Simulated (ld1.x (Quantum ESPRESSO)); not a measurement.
# Pseudopotential generation for W: PAW, PBE

Aim: build the potential from the settings below, then test how well it stands in for the atom: other configurations, scattering, ghost states and the plane-wave cutoff that it needs.

The numbers are computed with ld1.x (Quantum ESPRESSO) 7.5 (PBE, scalar-relativistic, spin-unpolarised reference atom).

## Step 1: Starting point

Typed settings, in words:

- element: tungsten (W, Z = 74)
- type: PAW
- frozen core: [Kr] 4d10 4f14
- valence charge: 14
- reference configuration: 5s2 5p6 5d4 6s2 6p0
- partial waves: 5s (bound): rcut 1.80, rcutus 1.95 bohr; 6s (bound): rcut 1.80, rcutus 1.95 bohr; 5p (bound): rcut 1.65, rcutus 2.10 bohr; 6p (bound, empty): rcut 1.65, rcutus 2.10 bohr; 5d (bound): rcut 1.75, rcutus 2.25 bohr; 5d channel at 3 Ry: rcut 1.75, rcutus 2.25 bohr
- local potential: all-electron potential smoothed inside 1.85 bohr (lloc = -1)
- core correction: Bessel-smoothed model core inside 1.85 bohr
- augmentation charge: BESSEL, radius 1.20 bohr

An earlier all-electron run gives the scale for the radii.

All-electron outer shells of the reference configuration (PBE, scalar-relativistic, ld1.x):

```csv
shell,level (eV),outermost node (bohr),outermost maximum (bohr)
4d,-238.43,0.22,0.45
5s,-79.07,0.53,0.96
5p,-43.20,0.57,1.09
4f,-33.21,–,0.43
6s,-5.71,1.28,2.67
5d,-4.48,0.63,1.49
6p,-1.36,1.54,3.75
```

## Step 2: The generation run

File W.in:

```
 &input
   title='W', zed=74., rel=1, dft='PBE', iswitch=3,
   config='[Xe] 4f14 5d4 6s2 6p0',
   nld=3, rlderiv=2.45, eminld=-8.0, emaxld=5.0, deld=0.04
 /
 &inputp
   pseudotype=3, lpaw=.true., tm=.true., lloc=-1, rcloc=1.85,
   nlcc=.true., new_core_ps=.true., rcore=1.85,
   which_augfun='BESSEL', rmatch_augfun=1.20,
   file_pseudopw='W.UPF', file_wfcaegen='ae.wfc', file_wfcncgen='nc.wfc', file_beta='beta', file_chi='chi', file_wfcusgen='us.wfc'
 /
6
5S  1  0   2.00   0.00  1.80  1.95  0.0
6S  2  0   2.00   0.00  1.80  1.95  0.0
5P  2  1   6.00   0.00  1.65  2.10  0.0
6P  3  1   0.00   0.00  1.65  2.10  0.0
5D  3  2   4.00   0.00  1.75  2.25  0.0
5D  3  2   0.00   3.00  1.75  2.25  0.0
 &test
   configts(1)='5s2 5p6 5d4 6s2 6p0'
 /
```

On the command line:

```bash
$ ld1.x < W.in > W.out
```

Output in W.out (without the banner and most projector matrices):

```text
     Program LD1 v.7.5
     --------------------------- All-electron run ----------------------------

     W
     scalar relativistic calculation

     atomic number is 74.00
     dft =PBE   lsd =0 sic =0 latt =0  beta=0.20 tr2=1.0E-14
     Exchange-correlation= PBE
                           (   1   4   3   4   0   0   0)
     mesh =1273 r(mesh) =  99.08072 a.u. xmin = -7.00 dx = 0.01250
     1 Ry =  13.60569312 eV, c = 137.03599908

     n l     nl                  e(Ry)          e(Ha)          e(eV)
     1 0     1S 1( 2.00)     -5108.0325     -2554.0163    -69498.3227
     2 0     2S 1( 2.00)      -881.6250      -440.8125    -11995.1197
     2 1     2P 1( 6.00)      -770.9375      -385.4687    -10489.1389
     3 0     3S 1( 2.00)      -203.0444      -101.5222     -2762.5605
     3 1     3P 1( 6.00)      -170.2715       -85.1358     -2316.6624
     4 0     4S 1( 2.00)       -41.8880       -20.9440      -569.9155
     4 1     4P 1( 6.00)       -31.1402       -15.5701      -423.6836
     3 2     3D 1(10.00)      -132.6048       -66.3024     -1804.1802
     5 0     5S 1( 2.00)        -5.8117        -2.9059       -79.0726
     5 1     5P 1( 6.00)        -3.1753        -1.5876       -43.2016
     4 2     4D 1(10.00)       -17.5243        -8.7621      -238.4301
     4 3     4F 1(14.00)        -2.4407        -1.2203       -33.2069
     5 2     5D 1( 4.00)        -0.3293        -0.1646        -4.4800
     6 0     6S 1( 2.00)        -0.4199        -0.2099        -5.7127
     6 1     6P 1( 0.00)        -0.1001        -0.0500        -1.3613

     final scf error:  6.9E-15 reached in  30 iterations

     Etot =  -32285.036163 Ry,  -16142.518081 Ha, -439260.294494 eV

     Ekin =   35580.599384 Ry,   17790.299692 Ha,  484098.716355 eV
     Encl =  -79832.739882 Ry,  -39916.369941 Ha,-1086179.759999 eV
     Eh   =   12612.479938 Ry,    6306.239969 Ha,  171601.531560 eV
     Exc  =    -645.375604 Ry,    -322.687802 Ha,   -8780.782411 eV

     normalization and overlap integrals

     s(1S/1S) =  1.000000  <r> =   0.0183  <r2> =    0.0005  r(max) =   0.0115
     s(2S/2S) =  1.000000  <r> =   0.0776  <r2> =    0.0071  r(max) =   0.0653
     s(2P/2P) =  1.000000  <r> =   0.0694  <r2> =    0.0059  r(max) =   0.0541
     s(3S/3S) =  1.000000  <r> =   0.2010  <r2> =    0.0462  r(max) =   0.1842
     s(3P/3P) =  1.000000  <r> =   0.2013  <r2> =    0.0470  r(max) =   0.1842
     s(4S/4S) =  1.000000  <r> =   0.4495  <r2> =    0.2281  r(max) =   0.4204
     s(4P/4P) =  1.000000  <r> =   0.4780  <r2> =    0.2599  r(max) =   0.4419
     s(3D/3D) =  1.000000  <r> =   0.1824  <r2> =    0.0390  r(max) =   0.1490
     s(5S/5S) =  1.000000  <r> =   1.0670  <r2> =    1.2795  r(max) =   0.9593
     s(5P/5P) =  1.000000  <r> =   1.2493  <r2> =    1.7716  r(max) =   1.0870
     s(4D/4D) =  1.000000  <r> =   0.5113  <r2> =    0.3030  r(max) =   0.4531
     s(4F/4F) =  1.000000  <r> =   0.6078  <r2> =    0.4644  r(max) =   0.4310
     s(5D/5D) =  1.000000  <r> =   2.0741  <r2> =    5.2814  r(max) =   1.4858
     s(6S/6S) =  1.000000  <r> =   3.1762  <r2> =   11.5366  r(max) =   2.6736
     s(6P/6P) =  1.000000  <r> =   4.8422  <r2> =   27.6044  r(max) =   3.7469

     ------------------------ End of All-electron run ------------------------

     --------------------- Generating PAW atomic setup --------------------

      Generating local potential from pseudized AE potential:
      Matching radius rcloc =   1.8500

      Local pseudo, rcloc= 1.861 Estimated cut-off energy=     7.27 Ry

      Computing core charge for nlcc:

       r > 1.86 : true rho core
      Core charge pseudized with two Bessel functions
      Integrated core pseudo-charge :   1.74
      Wfc-us  5S rcutus= 1.956  Estimated cut-off energy=    14.96 Ry
      Wfc-us  6S rcutus= 1.956  Estimated cut-off energy=    30.46 Ry
      Wfc-us  5P rcutus= 2.108  Estimated cut-off energy=    19.48 Ry
      Wfc-us  6P rcutus= 2.108  Estimated cut-off energy=    36.30 Ry
      Wfc-us  5D rcutus= 2.273  Estimated cut-off energy=    22.32 Ry
      Wfc-us  5D rcutus= 2.273  Estimated cut-off energy=    41.96 Ry

     Required augmentation: BESSEL   radius:    1.200000
     Suggested rho cutoff for augmentation:  68.80 Ry

     Estimated PAW energy = -759.419810 Ryd

     The PAW screened D coefficients
     3.02656     4.02329     0.00000     0.00000     0.00000     0.00000
     4.02329     2.51519     0.00000     0.00000     0.00000     0.00000
     0.00000     0.00000    -0.76300     0.72665     0.00000     0.00000
     0.00000     0.00000     0.72665     0.23748     0.00000     0.00000
     0.00000     0.00000     0.00000     0.00000    -0.13938     0.26180
     0.00000     0.00000     0.00000     0.00000     0.26180    -1.33038

     The PAW descreened D coefficients (US)
     1.80878    -0.93313     0.00000     0.00000     0.00000     0.00000
    -0.93313    -1.74590     0.00000     0.00000     0.00000     0.00000
     0.00000     0.00000     3.27265    -1.30996     0.00000     0.00000
     0.00000     0.00000    -1.30996    -1.64683     0.00000     0.00000
     0.00000     0.00000     0.00000     0.00000     1.81266    -1.70935
     0.00000     0.00000     0.00000     0.00000    -1.70935    -8.06162

     ------------------- End of pseudopotential generation -------------------

     [... the all-electron block is printed once more ...]


     Computing logarithmic derivative in   2.46503
     Computing logarithmic derivative in   2.46503
     Computing the partial wave expansion
     R is outside the sphere for l=    0 j= 0.00
     R is outside the sphere for l=    0 j= 0.00
     R is outside the sphere for l=    1 j= 0.00
     R is outside the sphere for l=    1 j= 0.00
     R is outside the sphere for l=    2 j= 0.00
     R is outside the sphere for l=    2 j= 0.00

     ---------------------- Testing the pseudopotential ----------------------

     W
     scalar relativistic calculation

     atomic number is 74.00   valence charge is 14.00
     dft = SLA  PW   PBX  PBC   lsd =0 sic =0 latt =0  beta=0.20 tr2=1.0E-14
     mesh =1273 r(mesh) =  99.08072 xmin = -7.00 dx = 0.01250

     n l     nl             e AE (Ry)        e PS (Ry)    De AE-PS (Ry)
     1 0     5S   1( 2.00)       -5.81173       -5.81166       -0.00007
     2 1     5P   1( 6.00)       -3.17526       -3.17520       -0.00005
     3 2     5D   1( 4.00)       -0.32927       -0.32925       -0.00002
     2 0     6S   1( 2.00)       -0.41988       -0.41987       -0.00001
     3 1     6P   1( 0.00)       -0.10005       -0.10005       -0.00000

     eps = 3.4E-15  iter =  9

     Etot =  -32285.036163 Ry,  -16142.518081 Ha, -439260.294494 eV
     Etotps =  -759.419808 Ry,    -379.709904 Ha,  -10332.432855 eV

     Ekin =     256.264942 Ry,     128.132471 Ha,    3486.662154 eV
     Encl =    -477.769888 Ry,    -238.884944 Ha,   -6500.390479 eV
     Ehrt =     107.460978 Ry,      53.730489 Ha,    1462.081089 eV
     Ecxc =    -645.375839 Ry,    -322.687920 Ha,   -8780.785618 eV
     (Ecc =      -1.510955 Ry,      -0.755478 Ha,     -20.557594 eV)

     ---------------------- End of pseudopotential test ----------------------
```

Run time: 1.6 s. Hardware: 1 thread of Neoverse-V2, shared host. (Generation and the later configuration tests together.)

All-electron and pseudo partial waves u(r) = r·R(r), from the program's wave files:

```csv
r (bohr),5d AE,5d PS,6s AE,6s PS
0.113,0.2149,0.0011,0.0834,0.2422
0.225,-0.0444,0.0083,0.0001,0.4588
0.338,-0.3004,0.0270,-0.1836,0.6333
0.450,-0.2938,0.0606,-0.1066,0.7477
0.563,-0.1288,0.1111,0.0745,0.7969
0.675,0.0801,0.1769,0.2216,0.7802
0.788,0.2777,0.2560,0.2926,0.7051
0.900,0.4384,0.3421,0.2903,0.5859
1.013,0.5607,0.4307,0.2342,0.4365
1.125,0.6454,0.5139,0.1459,0.2761
1.238,0.7000,0.5873,0.0408,0.1164
1.350,0.7298,0.6452,-0.0671,-0.0293
1.463,0.7411,0.6856,-0.1717,-0.1571
1.575,0.7385,0.7074,-0.2666,-0.2633
1.688,0.7259,0.7120,-0.3510,-0.3514
1.800,0.7065,0.7024,-0.4225,-0.4229
1.913,0.6823,0.6823,-0.4825,-0.4825
2.025,0.6554,0.6561,-0.5306,-0.5306
2.138,0.6266,0.6268,-0.5684,-0.5684
2.250,0.5972,0.5972,-0.5965,-0.5965
2.363,0.5675,0.5675,-0.6165,-0.6165
2.475,0.5383,0.5383,-0.6289,-0.6289
2.588,0.5094,0.5094,-0.6350,-0.6350
2.700,0.4817,0.4817,-0.6357,-0.6357
2.813,0.4546,0.4546,-0.6317,-0.6317
2.925,0.4287,0.4287,-0.6238,-0.6238
```

## Step 3: Transferability test

File W.test.in:

```
 &input
   title='W', zed=74., rel=1, dft='PBE', iswitch=2,
   config='[Xe] 4f14 5d4 6s2 6p0'
 /
 &test
   file_pseudo='W.UPF', nconf=8,
   configts(1)='5s2 5p6 5d4 6s2 6p0',
   configts(2)='5s2 5p6 5d4 6s1 6p0',
   configts(3)='5s2 5p6 5d4 6s0 6p0',
   configts(4)='5s2 5p6 5d3 6s0 6p0',
   configts(5)='5s2 5p6 5d2 6s0 6p0',
   configts(6)='5s2 5p6 5d3 6s2 6p0',
   configts(7)='5s2 5p6 5d4 6s0 6p1',
   configts(8)='5s2 5p6 5d4 6s1.5 6p0'
 /
```

On the command line:

```bash
$ ld1.x < W.test.in > W.test.out
```

W.test.out, the pseudopotential blocks:

```text
     ---------------------- Testing the pseudopotential ----------------------

     W
     scalar relativistic calculation

     atomic number is 74.00   valence charge is 14.00
     dft =SLA  PW   PBX  PBC   lsd =0 sic =0 latt =0  beta=0.20 tr2=1.0E-14
     mesh =1273 r(mesh) =  99.08072 xmin = -7.00 dx = 0.01250

     n l     nl             e AE (Ry)        e PS (Ry)    De AE-PS (Ry)
     1 0     5S   1( 2.00)       -5.81173       -5.81166       -0.00007
     2 1     5P   1( 6.00)       -3.17526       -3.17520       -0.00005
     3 2     5D   1( 4.00)       -0.32927       -0.32925       -0.00002
     2 0     6S   1( 2.00)       -0.41988       -0.41987       -0.00001
     3 1     6P   1( 0.00)       -0.10005       -0.10005       -0.00000

     eps = 2.2E-15  iter =  9

     Etot =  -32285.036163 Ry,  -16142.518081 Ha, -439260.294495 eV
     Etotps =  -759.419808 Ry,    -379.709904 Ha,  -10332.432855 eV

     Ekin =     256.264942 Ry,     128.132471 Ha,    3486.662159 eV
     Encl =    -477.769888 Ry,    -238.884944 Ha,   -6500.390484 eV
     Ehrt =     107.460978 Ry,      53.730489 Ha,    1462.081089 eV
     Ecxc =    -645.375839 Ry,    -322.687920 Ha,   -8780.785618 eV
     (Ecc =      -1.510955 Ry,      -0.755478 Ha,     -20.557594 eV)

     ---------------------- End of pseudopotential test ----------------------

     ---------------------- Testing the pseudopotential ----------------------

     W
     scalar relativistic calculation

     atomic number is 74.00   valence charge is 14.00
     dft =SLA  PW   PBX  PBC   lsd =0 sic =0 latt =0  beta=0.20 tr2=1.0E-14
     mesh =1273 r(mesh) =  99.08072 xmin = -7.00 dx = 0.01250

     n l     nl             e AE (Ry)        e PS (Ry)    De AE-PS (Ry)
     1 0     5S   1( 2.00)       -6.36222       -6.36381        0.00159
     2 1     5P   1( 6.00)       -3.72754       -3.72901        0.00147
     3 2     5D   1( 4.00)       -0.86192       -0.86289        0.00096
     2 0     6S   1( 1.00)       -0.89530       -0.89571        0.00041
     3 1     6P   1( 0.00)       -0.50053       -0.50080        0.00027

     eps = 9.8E-15  iter = 18

     Etot =  -32284.383265 Ry,  -16142.191633 Ha, -439251.411371 eV
     Etotps =  -758.766527 Ry,    -379.383263 Ha,  -10323.544515 eV
     dEtot_ae =       0.652898 Ry
     dEtot_ps =       0.653281 Ry,   Delta E=      -0.000383 Ry

     Ekin =     255.542880 Ry,     127.771440 Ha,    3476.838000 eV
     Encl =    -469.383324 Ry,    -234.691662 Ha,   -6386.285465 eV
     Ehrt =     100.076684 Ry,      50.038342 Ha,    1361.612654 eV
     Ecxc =    -645.002767 Ry,    -322.501383 Ha,   -8775.709705 eV
     (Ecc =      -1.510955 Ry,      -0.755478 Ha,     -20.557594 eV)

     ---------------------- End of pseudopotential test ----------------------

     ---------------------- Testing the pseudopotential ----------------------

     W
     scalar relativistic calculation

     atomic number is 74.00   valence charge is 14.00
     dft =SLA  PW   PBX  PBC   lsd =0 sic =0 latt =0  beta=0.20 tr2=1.0E-14
     mesh =1273 r(mesh) =  99.08072 xmin = -7.00 dx = 0.01250

     n l     nl             e AE (Ry)        e PS (Ry)    De AE-PS (Ry)
     1 0     5S   1( 2.00)       -6.99354       -6.99939        0.00585  !
     2 1     5P   1( 6.00)       -4.35840       -4.36366        0.00526  !
     3 2     5D   1( 4.00)       -1.46122       -1.46451        0.00329
     2 0     6S   1( 0.00)       -1.41739       -1.41906        0.00166
     3 1     6P   1( 0.00)       -0.95514       -0.95654        0.00141

     eps = 9.2E-15  iter = 26

     Etot =  -32283.230847 Ry,  -16141.615423 Ha, -439235.731921 eV
     Etotps =  -757.612786 Ry,    -378.806393 Ha,  -10307.847067 eV
     dEtot_ae =       1.805316 Ry
     dEtot_ps =       1.807022 Ry,   Delta E=      -0.001706 Ry

     Ekin =     254.231960 Ry,     127.115980 Ha,    3459.002034 eV
     Encl =    -459.472084 Ry,    -229.736042 Ha,   -6251.436167 eV
     Ehrt =      92.214214 Ry,      46.107107 Ha,    1254.638301 eV
     Ecxc =    -644.586877 Ry,    -322.293438 Ha,   -8770.051235 eV
     (Ecc =      -1.510955 Ry,      -0.755478 Ha,     -20.557594 eV)

     ---------------------- End of pseudopotential test ----------------------
```

5 tests gave no usable energy difference (5s2 5p6 5d3 6s0 6p0; 5s2 5p6 5d2 6s0 6p0; 5s2 5p6 5d3 6s2 6p0; 5s2 5p6 5d4 6s0 6p1; others); the test run stopped with "negative rho".

Excitation and ionisation energies from 5s2 5p6 5d4 6s2 6p0, with the error of the potential.

| valence configuration | charge | ΔE all-electron (eV) | error AE − PS (meV) |
| --- | --- | --- | --- |
| 5s2 5p6 5d4 6s1 6p0 | +1 | 8.883 | -5.2 |
| 5s2 5p6 5d4 6s0 6p0 | +2 | 24.563 | -23 |

## Step 4: Scattering by logarithmic derivatives

Taken from the files of the generation run. The phase is arctan(r·u′/u) with u = r·R, unwrapped, with energies in Ry. A pole is an energy at which the radial function vanishes at the test radius. The pseudo phase is shifted by a multiple of π to meet the all-electron one at the reference energy. Levels narrower than the energy grid can be missing from the poles. Left out: p, d, where the overlap operator is not positive , so their phases aren't trusted. The last column is the largest difference on the grid between −1 and +1 Ry.

```tsv
channel	radius (bohr)	reference (Ry)	poles AE	poles PS	window around the reference with phases within 0.05 rad (Ry)	largest difference near zero (rad)
s	2.46	-0.42	-5.77, 3.04	-5.77, 3.07	the whole range	0.001
```

Phases (rad) along the scan:

```csv
E (Ry),s AE,s PS
-8.00,1.410,1.410
-7.52,1.402,1.403
-7.04,1.392,1.393
-6.56,1.377,1.377
-6.08,1.324,1.324
-5.60,-1.701,-1.701
-5.12,-1.751,-1.751
-4.64,-1.772,-1.772
-4.16,-1.792,-1.792
-3.68,-1.813,-1.813
-3.20,-1.839,-1.839
-2.72,-1.874,-1.874
-2.24,-1.922,-1.921
-1.76,-1.994,-1.994
-1.28,-2.117,-2.117
-0.80,-2.366,-2.365
-0.32,-2.949,-2.949
0.16,-3.801,-3.801
0.64,-4.256,-4.255
1.12,-4.455,-4.454
1.60,-4.561,-4.560
2.08,-4.628,-4.627
2.56,-4.675,-4.674
3.04,-4.712,-4.711
3.52,-4.744,-4.742
4.00,-4.773,-4.770
4.48,-4.801,-4.797
4.96,-4.832,-4.826
```

## Step 5: Cutoff and ghost test in a Bessel basis

This step uses the generator's waves and projectors in a separate script. Basis: spherical Bessel functions vanishing at 20 bohr, q² up to the cutoff; potential fixed at the reference.

No cutoffs are read. The overlap operator is not positive in p, d (lowest eigenvalue -2.242), so the test is not defined there. The ghost test is not conclusive.

## Step 6: Summary of results

```
                                                quantity                                                value
                                                 cutoffs                                       not determined
                                            bound ghosts                                       not determined
                            largest test error (AE − PS)  -23 meV, for 5s2 5p6 5d4 6s0 6p0 (5 tests unsolved)
largest phase difference near zero energy, channels read                                            0.001 rad
         lowest eigenvalue of the overlap (Bessel basis)                                           -2.242 (d)
```

What this shows: The overlap operator is not positive definite in p, d, so a plane-wave run would break down once the basis is large enough. The worst unpolarised test, 5s2 5p6 5d4 6s0 6p0, is off by 23 meV on 24.6 eV; by total energies transferability rates as good where solved. The test run broke off, so the later configurations were never tried; the verdict rests on few tests. No cutoffs are read. Ghosts could not be judged. Near zero energy the phases of the channels with partial waves that could be evaluated agree within 0.001 rad. Note that the frozen 4f shell (-33 eV) lies no deeper than the valence 5s shell (-79 eV). All of this concerns the isolated atom, not yet a solid.
